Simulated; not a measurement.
# KNa2: a trial structure relaxed, part 2 of 3

Aim: relax KNa2 from this start, cubic Laves (C15) type (Fd-3m, No. 227), and see where it ends.

DFT PBE, scalar-relativistic, plane waves, PAW. Earlier steps stand in the parts before.

## (4) The relaxation

input.yaml reads:

```yaml
crystal:
  lattice:
    - [0.0, 5.2283949153, 5.2283949153]
    - [5.2283949153, 0.0, 5.2283949153]
    - [5.2283949153, 5.2283949153, 0.0]
  atoms:
    - { symbol: K, position: [0.5, 0.5, 0.5] }
    - { symbol: K, position: [0.75, 0.75, 0.75] }
    - { symbol: Na, position: [0.125, 0.125, 0.125] }
    - { symbol: Na, position: [0.625, 0.125, 0.125] }
    - { symbol: Na, position: [0.125, 0.125, 0.625] }
    - { symbol: Na, position: [0.125, 0.625, 0.125] }
basis:
  ecutwfc: 420
kpoints:
  mp_grid: { grid: [6, 6, 6] }
hamiltonian:
  xc: pbe
scf:
  occupations: { method: gaussian, width: 0.1 }
output:
  forces: true
  stress: true
  eigenvalues: true
relax:
  adjacent_minimum: "off"
  f_tol: 0.01
  max_steps: 80
  cell: { stress_tol: 0.05 }
```

Started as:

```sh
$ dft run input.yaml --threads 1 --pin off --max-ram 2560MiB --backend cpu --events-out ev --progress --plain --runs-dir out
```

The program printed:

```text
Warning: RAYON_NUM_THREADS=1 ignored (pool sized by the plan → 1); use --threads N
Engine: dft, aarch64-unknown-linux-gnu
Pseudopotentials: kind: paw
Pseudopotential: K, paw, valence charge 9, recommended cutoff 420 eV (normal), K.paw
Pseudopotential: Na, paw, valence charge 9, recommended cutoff 420 eV (normal), Na.paw
Functional definition: PBE
  parameter kappa = 0.804
  parameter beta = 0.06672455060314922
  exchange = pbe_x(kappa = kappa, mu = beta*pi^2/3)
  correlation = pbe_c(beta = beta)
Crystal: 6 atoms, lattice volume = 285.848 Å³
Basis set: ecut = 420 eV, 5601 PW (Γ), exchange–correlation on 100×100×100 points (8 copies of the dense FFT grid, shifted against one another)
Bands: 33, of which v1, the nominal top of the filled ones, is band 27 counted from 1 (26 counted from 0)
Symmetry: 48 space group operations
Space group: Fd-3m (ITA 227), of the structure as read, at distance tolerance 6.6e-5 Å
k-points: 16 of 216
Non-local potential: K, projectors of the file, l = 0: 3, l = 1: 2, l = 2: 2
Non-local potential: Na, projectors of the file, l = 0: 3, l = 1: 2, l = 2: 1
PAW form: soft (Blöchl's): semilocal exchange-correlation on the pseudo side does not see the compensation charge
PAW one-centre angular grid: K, 110 points (default); XC on 64 Gauss nodes
PAW one-centre angular grid: Na, 110 points (default); XC on 64 Gauss nodes
Initial density: superposition of atomic densities (neutral atoms: chi_scale 0, normalization atom), corrected by the library's trained network
Initial wavefunctions: pseudopotential atomic-orbital guess
Functional: x = pbe(κ = 0.804, μ = 0.2195149727645171), c = pbe(β = 0.06672455060314922)
SCF iter   1: F=—  HF=-9021.276815 eV  |F-HF|=—  |Δ(HF+E_count)|=         —  Δρ=3.98e-4  dr2=2.01e-3  ethr=1.77e-3  ⟨swp⟩=7.3  Hψ=2493  notcnv=0
preconditioner: auto → Kerker (q_TF=auto, 2.067 Å⁻¹)  [metal: Δε(μ)=0.089 eV  Ē_g=2.578 eV  σ=0.100 eV  W_gap=0.41  n_scr=50 (ndim 8)  ℏωp=5.4 eV  f_vac=0.000  D(μ)=3.51/eV (n_scr^D=14)]
SCF iter   2: F=—  HF=-9021.276381 eV  |F-HF|=—  |Δ(HF+E_count)|=   4.34e-4  Δρ=2.65e-4  dr2=1.31e-3  ethr=3.72e-6  ⟨swp⟩=2.0  Hψ=931  notcnv=0
SCF iter   3: F=—  HF=-9021.276225 eV  |F-HF|=—  |Δ(HF+E_count)|=   1.56e-4  Δρ=1.37e-4  dr2=3.36e-4  ethr=2.43e-6  ⟨swp⟩=2.0  Hψ=558  notcnv=0
SCF iter   4: F=—  HF=-9021.276106 eV  |F-HF|=—  |Δ(HF+E_count)|=   1.18e-4  Δρ=5.54e-5  dr2=1.04e-5  ethr=6.22e-7  ⟨swp⟩=2.0  Hψ=561  notcnv=0
SCF iter   5: F=—  HF=-9021.276060 eV  |F-HF|=—  |Δ(HF+E_count)|=   4.69e-5  Δρ=1.64e-5  dr2=1.47e-6  ethr=1.93e-8  ⟨swp⟩=2.0  Hψ=950  notcnv=0
SCF iter   6: F=—  HF=-9021.276060 eV  |F-HF|=—  |Δ(HF+E_count)|=   5.45e-8  Δρ=8.51e-6  dr2=1.82e-7  ethr=2.72e-9  ⟨swp⟩=3.0  Hψ=855  notcnv=0
SCF iter   7: F=-9021.276060 eV  HF=-9021.276060 eV  |F-HF|=8.01e-9  |Δ(HF+E_count)|=   1.83e-8  Δρ=2.64e-6  dr2=7.62e-9  ethr=1.85e-10  ⟨swp⟩=8.2  Hψ=2183  notcnv=0
SCF 1 converged in 7 iterations: F = -9021.276060 eV  dr2 = 7.62e-9
relax step   1: F+E_penalty+E_count = -9021.27605958 eV  Δ(F+E_penalty+E_count) = +0.000e0 eV  max|allowed force component| = 3.662e-18 eV/Å  Δτ_max = 0.0000 Å  P = +0.061 GPa  Ω = 285.848 Å³  (7 SCF iters, dr2 threshold 1.00e-7 eV, accepted)
Crystal: 6 atoms, lattice volume = 286.380 Å³
Initial density: handed on by an earlier stage of this run
Initial wavefunctions: those handed on with the density
iter 1 solved again at ethr=2.38e-9 eV; its pass at ethr=3.10e-3 eV (dr2=1.29e-6 eV) is discarded
SCF iter   1: F=—  HF=-9021.276238 eV  |F-HF|=—  |Δ(HF+E_count)|=         —  Δρ=8.03e-6  dr2=4.39e-7  ethr=2.38e-9  ⟨swp⟩=2.8  Hψ=2487  notcnv=0
preconditioner: auto → Kerker (q_TF=auto, 2.066 Å⁻¹)  [metal: Δε(μ)=0.089 eV  Ē_g=2.570 eV  σ=0.100 eV  W_gap=0.40  n_scr=50 (ndim 8)  ℏωp=5.4 eV  f_vac=0.000  D(μ)=3.48/eV (n_scr^D=14)]
SCF iter   2: F=—  HF=-9021.276239 eV  |F-HF|=—  |Δ(HF+E_count)|=   6.97e-7  Δρ=5.40e-6  dr2=2.48e-7  ethr=8.13e-10  ⟨swp⟩=1.0  Hψ=528  notcnv=0
SCF iter   3: F=—  HF=-9021.276239 eV  |F-HF|=—  |Δ(HF+E_count)|=   5.41e-8  Δρ=1.58e-6  dr2=2.89e-8  ethr=4.59e-10  ⟨swp⟩=2.0  Hψ=570  notcnv=0
SCF iter   4: F=-9021.276239 eV  HF=-9021.276239 eV  |F-HF|=4.75e-9  |Δ(HF+E_count)|=   6.26e-9  Δρ=7.93e-7  dr2=6.64e-9  ethr=1.71e-11  ⟨swp⟩=3.9  Hψ=1499  notcnv=0
SCF 2 converged in 4 iterations: F = -9021.276239 eV  dr2 = 6.64e-9
relax step   2: F+E_penalty+E_count = -9021.27623902 eV  Δ(F+E_penalty+E_count) = -1.794e-4 eV  max|allowed force component| = 1.287e-17 eV/Å  Δτ_max = 0.0000 Å  P = +0.050 GPa  Ω = 286.380 Å³  energy of the carried Pulay correction = -3.978e-6 eV  (4 SCF iters, dr2 threshold 9.24e-9 eV, accepted)
Crystal: 6 atoms, lattice volume = 288.787 Å³
Basis set: ecut = 420 eV, 5673 PW (Γ), exchange–correlation on 100×100×100 points (8 copies of the dense FFT grid, shifted against one another)
iter 1 solved again at ethr=6.27e-8 eV; its pass at ethr=3.10e-3 eV (dr2=3.38e-5 eV) is discarded
SCF iter   1: F=—  HF=-9021.276643 eV  |F-HF|=—  |Δ(HF+E_count)|=         —  Δρ=3.45e-5  dr2=9.09e-6  ethr=6.27e-8  ⟨swp⟩=2.8  Hψ=2484  notcnv=0
preconditioner: auto → Kerker (q_TF=auto, 2.063 Å⁻¹)  [metal: Δε(μ)=0.090 eV  Ē_g=2.560 eV  σ=0.100 eV  W_gap=0.40  n_scr=50 (ndim 8)  ℏωp=5.4 eV  f_vac=0.000  D(μ)=3.49/eV (n_scr^D=14)]
SCF iter   2: F=—  HF=-9021.276642 eV  |F-HF|=—  |Δ(HF+E_count)|=   8.33e-7  Δρ=2.29e-5  dr2=5.20e-6  ethr=1.68e-8  ⟨swp⟩=1.0  Hψ=528  notcnv=0
SCF iter   3: F=—  HF=-9021.276597 eV  |F-HF|=—  |Δ(HF+E_count)|=   4.51e-5  Δρ=7.45e-6  dr2=7.75e-7  ethr=9.62e-9  ⟨swp⟩=2.0  Hψ=559  notcnv=0
SCF iter   4: F=—  HF=-9021.276597 eV  |F-HF|=—  |Δ(HF+E_count)|=   1.83e-7  Δρ=3.69e-6  dr2=1.56e-7  ethr=1.43e-9  ⟨swp⟩=2.9  Hψ=774  notcnv=0
SCF iter   5: F=—  HF=-9021.276597 eV  |F-HF|=—  |Δ(HF+E_count)|=   5.59e-8  Δρ=1.29e-6  dr2=1.07e-8  ethr=2.88e-10  ⟨swp⟩=2.0  Hψ=575  notcnv=0
SCF iter   6: F=—  HF=-9021.276597 eV  |F-HF|=—  |Δ(HF+E_count)|=   2.03e-9  Δρ=3.70e-7  dr2=8.13e-10  ethr=1.99e-11  ⟨swp⟩=2.0  Hψ=581  notcnv=0
SCF iter   7: F=—  HF=-9021.276597 eV  |F-HF|=—  |Δ(HF+E_count)|=  1.46e-11  Δρ=1.11e-7  dr2=7.30e-11  ethr=1.51e-12  ⟨swp⟩=2.6  Hψ=864  notcnv=0
SCF iter   8: F=-9021.276597 eV  HF=-9021.276597 eV  |F-HF|=1.82e-12  |Δ(HF+E_count)|=  1.09e-11  Δρ=3.35e-8  dr2=3.65e-12  ethr=1.00e-12  ⟨swp⟩=3.8  Hψ=1488  notcnv=0
SCF 3 converged in 8 iterations: F = -9021.276597 eV  dr2 = 3.65e-12
relax step   3: F+E_penalty+E_count = -9021.27659657 eV  Δ(F+E_penalty+E_count) = -3.576e-4 eV  max|allowed force component| = 4.481e-18 eV/Å  Δτ_max = 0.0000 Å  P = +0.001 GPa  Ω = 288.787 Å³  energy of the carried Pulay correction = -2.188e-5 eV  (8 SCF iters, accepted)
Initial wavefunctions: pseudopotential atomic-orbital guess (no wavefunctions were taken with the density)
iter 1 solved again at ethr=5.33e-9 eV; its pass at ethr=3.10e-3 eV (dr2=2.88e-6 eV) is discarded
SCF iter   1: F=—  HF=-9021.275541 eV  |F-HF|=—  |Δ(HF+E_count)|=         —  Δρ=1.38e-4  dr2=1.43e-6  ethr=5.33e-9  ⟨swp⟩=4.4  Hψ=4194  notcnv=0
preconditioner: auto → Kerker (q_TF=auto, 2.063 Å⁻¹)  [metal: Δε(μ)=0.090 eV  Ē_g=2.560 eV  σ=0.100 eV  W_gap=0.40  n_scr=50 (ndim 8)  ℏωp=5.4 eV  f_vac=0.000  D(μ)=3.50/eV (n_scr^D=14)]
SCF iter   2: F=—  HF=-9021.276354 eV  |F-HF|=—  |Δ(HF+E_count)|=   8.13e-4  Δρ=6.96e-5  dr2=2.98e-7  ethr=2.65e-9  ⟨swp⟩=2.2  Hψ=654  notcnv=0
SCF iter   3: F=—  HF=-9021.276616 eV  |F-HF|=—  |Δ(HF+E_count)|=   2.62e-4  Δρ=4.04e-6  dr2=1.24e-8  ethr=5.51e-10  ⟨swp⟩=2.0  Hψ=869  notcnv=0
SCF iter   4: F=—  HF=-9021.276617 eV  |F-HF|=—  |Δ(HF+E_count)|=   8.39e-7  Δρ=6.03e-7  dr2=5.56e-9  ethr=2.30e-11  ⟨swp⟩=2.0  Hψ=573  notcnv=0
SCF iter   5: F=—  HF=-9021.276617 eV  |F-HF|=—  |Δ(HF+E_count)|=  9.08e-10  Δρ=3.23e-7  dr2=2.33e-9  ethr=1.03e-11  ⟨swp⟩=1.2  Hψ=534  notcnv=0
SCF iter   6: F=—  HF=-9021.276617 eV  |F-HF|=—  |Δ(HF+E_count)|=  6.80e-10  Δρ=1.23e-7  dr2=6.83e-11  ethr=4.31e-12  ⟨swp⟩=2.0  Hψ=575  notcnv=0
SCF iter   7: F=-9021.276617 eV  HF=-9021.276617 eV  |F-HF|=3.64e-12  |Δ(HF+E_count)|=  1.46e-11  Δρ=3.65e-8  dr2=7.10e-12  ethr=1.00e-12  ⟨swp⟩=4.9  Hψ=1777  notcnv=0
SCF 4 converged in 7 iterations: F = -9021.276617 eV  dr2 = 7.10e-12
relax step   4: F+E_penalty+E_count = -9021.27661692 eV  Δ(F+E_penalty+E_count) = -2.036e-5 eV  max|allowed force component| = 4.819e-18 eV/Å  Δτ_max = 0.0000 Å  P = +0.000 GPa  Ω = 288.787 Å³  stress off target by 3.24e-4 GPa  SCF on the basis re-selected at this cell (its energy is not comparable with the rows above)  (7 SCF iters)
basis re-selected at this cell: Δ(F+E_penalty+E_count) = -2.036e-5 eV, ΔP = -0.000 GPa vs the last step (what re-selecting the basis moved, of the pressure what is left beyond the Pulay correction that the steps carried, after the strain that the cell walked since its last selection, with what the two solves' SCF thresholds leave and, on support functions, any second-order correction that the steps lacked; it is no measure of the basis error at this ecutwfc). This SCF's stress stands 3.24e-4 GPa from its target on what of the cell is left free (relax.cell.stress_tol is 5.00e-2 GPa) and its largest allowed force component is 4.82e-18 eV/Å (relax.f_tol is 1.00e-2 eV/Å): within both
SCF converged after 7 iterations
Free energy (F): -9021.276617 eV
Harris-Foulkes:  -9021.276617 eV  (|F-HF|=3.64e-12)
Internal energy: -9021.259136 eV  (E = F + TS)
E sigma→0 (E₀):  -9021.267877 eV
Entropy (-TS):   -0.017481 eV (-2.913 meV/atom)
Fermi energy:    1.833669 eV
--- Per-component energies (eV) ---
  E_band       = -1245.381416
  E_kinetic    = 985.511284
  E_local      = -7438.408810  (includes V_loc(G=0)·N_el)
  E_nonlocal   = 486.148798
  E_hartree    = 2731.147393
  E_xc         = -421.059110
  E_vxc        = -523.368091  (∫ρ·V_xc dr)
  E_paw        = -2616.372117  (= ΣΔE_a)
  E_vpaw       = -217.559314  (= ΣTr[D̂ρ^β])
  E_aug_tail   = -0.000105  (compensation charges beyond the density's cutoff)
  E_ewald      = -2748.226470
  E_smearing   = -0.017481  (= −TS)
  E_closure    = 0.000000  (closes the sum)
  Σ components = -9021.276617   (vs F -9021.276617, Δ=0.00e0)
--- Forces (eV/Å), atoms counted from 1 ---
  atom   1  K      0.00000000     0.00000000     0.00000000
  atom   2  K     -0.00000000     0.00000000    -0.00000000
  atom   3  Na    -0.00000000    -0.00000000     0.00000000
  atom   4  Na    -0.00000000     0.00000000    -0.00000000
  atom   5  Na    -0.00000000     0.00000000     0.00000000
  atom   6  Na    -0.00000000    -0.00000000    -0.00000000
  max |Σ_I F_I| component: 5.78e-18 eV/Å
--- Stress (GPa, compression-positive) ---
        0.000324       0.000000       0.000000
        0.000000       0.000324      -0.000000
        0.000000      -0.000000       0.000324
  P = ⅓ Tr σ = 0.0003 GPa (0.003 kbar)
--- Band table (eV; the first three rows and the last of 16) ---
  k-point 0: bands = ["-51.2683", "-51.2669", "-51.2669", "-51.2669", "-30.0643", "-30.0603", "-23.2026", "-23.1983", "-23.1983", "-23.1983", "-23.1963", "-23.1963", "-23.1854", "-23.1854", "-23.1854", "-23.1715", "-23.1715", "-23.1715", "-13.5634", "-13.5634", "-13.5634", "-13.5369", "-13.5369", "-13.5369", "-1.0133", "2.7502", "2.8246", "2.8246", "2.8246", "3.0403", "3.0403", "3.0403", "3.5529"]
  k-point 1: bands = ["-51.2682", "-51.2670", "-51.2669", "-51.2669", "-30.0641", "-30.0605", "-23.2013", "-23.1978", "-23.1978", "-23.1978", "-23.1959", "-23.1959", "-23.1861", "-23.1861", "-23.1854", "-23.1733", "-23.1717", "-23.1717", "-13.5641", "-13.5641", "-13.5632", "-13.5373", "-13.5362", "-13.5362", "-0.8922", "1.8393", "2.6259", "2.6266", "2.6266", "3.2227", "3.2227", "3.5083", "3.5083"]
  k-point 2: bands = ["-51.2680", "-51.2671", "-51.2669", "-51.2669", "-30.0636", "-30.0610", "-23.1999", "-23.1973", "-23.1973", "-23.1946", "-23.1941", "-23.1941", "-23.1880", "-23.1880", "-23.1854", "-23.1779", "-23.1721", "-23.1721", "-13.5655", "-13.5655", "-13.5627", "-13.5381", "-13.5349", "-13.5349", "-0.5375", "0.8798", "2.4776", "2.4776", "2.4816", "3.0039", "3.0039", "3.5814", "4.0040"]
  k-point 15: bands = ["-51.2676", "-51.2676", "-51.2669", "-51.2669", "-30.0623", "-30.0623", "-23.1968", "-23.1968", "-23.1943", "-23.1943", "-23.1911", "-23.1911", "-23.1893", "-23.1893", "-23.1855", "-23.1855", "-23.1734", "-23.1734", "-13.5689", "-13.5689", "-13.5504", "-13.5504", "-13.5317", "-13.5317", "0.4531", "0.4531", "1.1743", "1.1743", "2.7836", "2.7836", "3.8901", "3.8901", "5.0063"]
--- Relaxed structure (3 steps of the walk, 3 accepted, 1 SCFs on fresh bases) ---
  F+E_penalty+E_count = -9021.27661692 eV   max|allowed force component| = 4.819e-18 eV/Å   (the final SCF, on the basis selected at the relaxed cell)
  cell:  # Å, volume = 288.7868 Å³
    - [-3.407530046998926e-34, 5.246251625979003, 5.246251625979003]
    - [5.246251625979003, 1.0986895945931115e-34, 5.246251625979003]
    - [5.246251625979003, 5.246251625979003, -3.773759911863296e-34]
  atoms:
    - { symbol: K, position: [0.5, 0.5, 0.5] }
    - { symbol: K, position: [0.75, 0.75, 0.75] }
    - { symbol: Na, position: [0.125, 0.125, 0.125] }
    - { symbol: Na, position: [0.6250000000000001, 0.125, 0.12499999999999994] }
    - { symbol: Na, position: [0.125, 0.125, 0.6250000000000001] }
    - { symbol: Na, position: [0.125, 0.6250000000000001, 0.12499999999999994] }
```

Wall time 36 s (1 thread of Arm Neoverse V1, shared host); peak memory 0.46 GiB.

Relaxation path:

```csv
step,energy from step 1 (eV/cell),largest force component (eV/Å),pressure (GPa),volume (Å³)
1,0.0000,0.0000,0.06,285.85
2,-0.0002,0.0000,0.05,286.38
3,-0.0005,0.0000,0.00,288.79
4,-0.0006,0.0000,0.00,288.79
```

Step 1 is the start. Step 4 repeats the geometry before it on a plane-wave basis chosen anew for that cell, so its energy need not be comparable with the rows above.

Lengths and angles in the start's conventional setting:

|  | before | after | change |
| --- | --- | --- | --- |
| a (Å) | 10.457 | 10.493 | +0.3 % |
| b (Å) | 10.457 | 10.493 | +0.3 % |
| c (Å) | 10.457 | 10.493 | +0.3 % |
| volume (Å³/atom) | 47.64 | 48.13 | +1.0 % |
| shortest distance (Å) | 3.697 | 3.710 | +0.3 % |
| space group (0.01 Å) | Fd-3m | Fd-3m | same |

The run keeps the 48 symmetry operations of the start, so it could not have lowered the symmetry.

## (5) Variant: ecutwfc 300 eV

input.yaml reads:

```yaml
crystal:
  lattice:
    - [0.0, 5.246251626, 5.246251626]
    - [5.246251626, 0.0, 5.246251626]
    - [5.246251626, 5.246251626, 0.0]
  atoms:
    - { symbol: K, position: [0.5, 0.5, 0.5] }
    - { symbol: K, position: [0.75, 0.75, 0.75] }
    - { symbol: Na, position: [0.125, 0.125, 0.125] }
    - { symbol: Na, position: [0.625, 0.125, 0.125] }
    - { symbol: Na, position: [0.125, 0.125, 0.625] }
    - { symbol: Na, position: [0.125, 0.625, 0.125] }
basis:
  ecutwfc: "300 eV"
kpoints:
  mp_grid: { grid: [6, 6, 6] }
hamiltonian:
  xc: pbe
scf:
  occupations: { method: gaussian, width: 0.1 }
output:
  forces: true
  eigenvalues: true
  stress: true
```

Started as:

```sh
$ dft run input.yaml --threads 1 --pin off --max-ram 2560MiB --backend cpu --events-out ev --progress --plain --runs-dir out
```

The program printed (excerpt; [...] marks lines left out):

```text
Warning: basis.ecutwfc = 300 eV is below the records' recommended 420 eV, and the density's cutoff is lower with it unless basis.ecutrho_ratio is high enough to keep the records' density cutoff: compare with a run at a higher cutoff
Warning: RAYON_NUM_THREADS=1 ignored (pool sized by the plan → 1); use --threads N
[...]
[... 4 set-up lines as earlier in the session ...]
[...]
--- Forces (eV/Å), atoms counted from 1 ---
  atom   1  K      0.00000000    -0.00000000    -0.00000000
  atom   2  K      0.00000000     0.00000000    -0.00000000
  atom   3  Na     0.00000000     0.00000000     0.00000000
  atom   4  Na    -0.00000000    -0.00000000    -0.00000000
  atom   5  Na     0.00000000    -0.00000000    -0.00000000
  atom   6  Na     0.00000000    -0.00000000     0.00000000
[...]
--- Stress (GPa, compression-positive) ---
       -0.002977      -0.000000       0.000000
       -0.000000      -0.002977       0.000000
        0.000000      -0.000000      -0.002977
  P = ⅓ Tr σ = -0.0030 GPa (-0.030 kbar)
--- Band table (eV; the first three rows and the last of 16) ---
[...]
```

Wall time 4.7 s (1 thread of Arm Neoverse V1, shared host); peak memory 0.39 GiB.

| run | ending | energy change | pressure (GPa) | gap (eV) | force (eV/Å) | cycles | time |
| --- | --- | --- | --- | --- | --- | --- | --- |
| step 4 | converged | 0 | 0.0 | 0.00 | 0.00 | - | 36 s |
| variant | converged | +35.0 meV/atom | 0.0 | 0.00 | 0.00 | 7 | 4.7 s |

Changing the cutoff moves the energy by +35.0 meV/atom. The lower cutoff gives the higher energy: the smaller basis describes the state less well. The log warns that the cutoff is under what these potentials recommend, so the shift is basis error. The variant is not converged in its settings.

## (6) Stability test: the unmoved cell on a coarse mesh

Edit input.yaml of step 4 so:

```diff
@@ -2,5 +2,5 @@
   lattice:
-    - [0.0, 5.2283949153, 5.2283949153]
-    - [5.2283949153, 0.0, 5.2283949153]
-    - [5.2283949153, 5.2283949153, 0.0]
+    - [0.0, 5.246251626, 5.246251626]
+    - [5.246251626, 0.0, 5.246251626]
+    - [5.246251626, 5.246251626, 0.0]
   atoms:
@@ -15,3 +15,3 @@
 kpoints:
-  mp_grid: { grid: [6, 6, 6] }
+  mp_grid: { grid: [4, 4, 4] }
 hamiltonian:
@@ -24,6 +24 @@
   eigenvalues: true
-relax:
-  adjacent_minimum: "off"
-  f_tol: 0.01
-  max_steps: 80
-  cell: { stress_tol: 0.05 }
```

Started as:

```sh
$ dft run input.yaml --threads 1 --pin off --max-ram 2560MiB --backend cpu --events-out ev --progress --plain --runs-dir out
```

The program printed (excerpt; [...] marks lines left out):

```text
[...]
SCF converged after 6 iterations
Free energy (F): -9021.276361 eV
[...]
E sigma→0 (E₀):  -9021.266485 eV
Entropy (-TS):   -0.019753 eV (-3.292 meV/atom)
Fermi energy:    1.971946 eV
[...]
--- Forces (eV/Å), atoms counted from 1 ---
  atom   1  K      0.00000000     0.00000000     0.00000000
  atom   2  K      0.00000000     0.00000000     0.00000000
  atom   3  Na     0.00000000     0.00000000     0.00000000
  atom   4  Na     0.00000000    -0.00000000     0.00000000
  atom   5  Na     0.00000000    -0.00000000     0.00000000
  atom   6  Na     0.00000000    -0.00000000     0.00000000
[...]
--- Stress (GPa, compression-positive) ---
        0.000624      -0.000000       0.000000
       -0.000000       0.000624      -0.000000
        0.000000      -0.000000       0.000624
  P = ⅓ Tr σ = 0.0006 GPa (0.006 kbar)
--- Band table (eV; the first three rows and the last of 8) ---
[...]
```

Wall time 4.4 s (1 thread of Arm Neoverse V1, shared host); peak memory 0.43 GiB.

(Continued in part 3 of 3.)
